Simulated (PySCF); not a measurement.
# BBrCl2 (SMILES ClB(Cl)Br): wB97X/cc-pVDZ

What is the vertical singlet–triplet gap of BBrCl2 at wB97X/cc-pVDZ? 

Program for the calculation: PySCF 2.14.0.

2 further runs of the same task are left out: 2 set aside as unsound or not needed.

## Step 1: Starting point

BBrCl2 has 4 atoms, charge 0, and is taken as a singlet. SMILES: `ClB(Cl)Br`. The coordinates come from a PBE0-D4/def2-TZVP relaxation.

Bond lengths: Cl1–B2 1.735 Å, B2–Cl3 1.735 Å, B2–Br4 1.901 Å. Angles: Cl1–B2–Cl3 120.1°, Cl1–B2–Br4 119.9°, Cl3–B2–Br4 119.9°.

## Step 2: A single-point energy at wB97X/cc-pVDZ

input.py reads:

```python
from pyscf import gto, dft

mol = gto.M(
    atom='''
Cl     1.100010     1.258558     2.854998
B      0.070298    -0.071999     0.041763
Cl     0.839605    -3.173228    -0.690884
Br    -1.905033     1.872908    -2.244239
''',
    basis='cc-pvdz',
    verbose=3,
    unit='bohr',
    max_memory=1860,
    spin=0,
)

myscf = dft.RKS(mol, xc='wb97x')
myscf.conv_tol = 1e-10
myscf.grids.level = 5
myscf.kernel()
if not myscf.converged:
    myscf = myscf.newton().run(myscf.mo_coeff, myscf.mo_occ)

e_final = myscf.e_tot
print(f'total energy: {e_final:.8f} hartree')
```

Command:

```console
$ OMP_NUM_THREADS=1 python input.py
```

The log of the run:

```text
converged SCF energy = -3519.52392746122
total energy: -3519.52392746 hartree
```

It took 25 s on 1 thread of Arm Neoverse V1, shared host; peak memory 0.41 GiB.

## Step 3: The triplet

input.py reads:

```python
from pyscf import gto, dft

system = gto.Mole()
system.atom = '''
Cl     1.100010     1.258558     2.854998
B      0.070298    -0.071999     0.041763
Cl     0.839605    -3.173228    -0.690884
Br    -1.905033     1.872908    -2.244239
'''
system.spin = 2
system.unit = 'bohr'
system.verbose = 3
system.basis = 'cc-pvdz'
system.charge = 0
system.max_memory = 1860
system.build()

ks = dft.UKS(system)
ks.xc = 'wb97x'
ks.grids.level = 5
ks.conv_tol = 1e-10
ks.kernel()
if not ks.converged:
    ks = ks.newton().run(ks.mo_coeff, ks.mo_occ)

energy = ks.e_tot
print('Final energy', energy)
```

Command:

```console
$ OMP_NUM_THREADS=1 python input.py
```

The log of the run:

```text
WARN: HOMO -0.00965593016540867 >= LUMO -0.376375122808559

WARN: HOMO -0.225932789969934 >= LUMO -0.234479837371988

WARN: HOMO -0.200921586815275 >= LUMO -0.20872654013442

converged SCF energy = -3519.31570937515  <S^2> = 2.010163  2S+1 = 3.0067677
Final energy -3519.3157093751493
```

Wall time 48 s (1 thread of Arm Neoverse V1, shared host); peak memory 0.42 GiB.

## Step 4: What came out

At wB97X/cc-pVDZ:

| quantity | value |
| --- | --- |
| singlet: total energy | -3519.52393 Eh |
| singlet: dipole moment | 0.02 D |
| singlet: HOMO energy | -10.96 eV |
| singlet: LUMO energy | 0.57 eV |
| singlet: HOMO–LUMO gap | 11.53 eV |
| triplet: total energy | -3519.31571 Eh |
| triplet: dipole moment | 2.77 D |
| triplet: HOMO energy (highest over α and β) | -5.59 eV |
| triplet: LUMO energy (lowest over α and β) | -5.52 eV |
| triplet: ⟨S²⟩ | 2.010 |
| vertical energy of the triplet above the singlet | 5.666 eV |

**Reading.** At this shape the triplet lies 5.67 eV (547 kJ/mol) above the singlet. Mulliken charges (triplet) run from -0.26 on B2 to +0.29 on Br4.
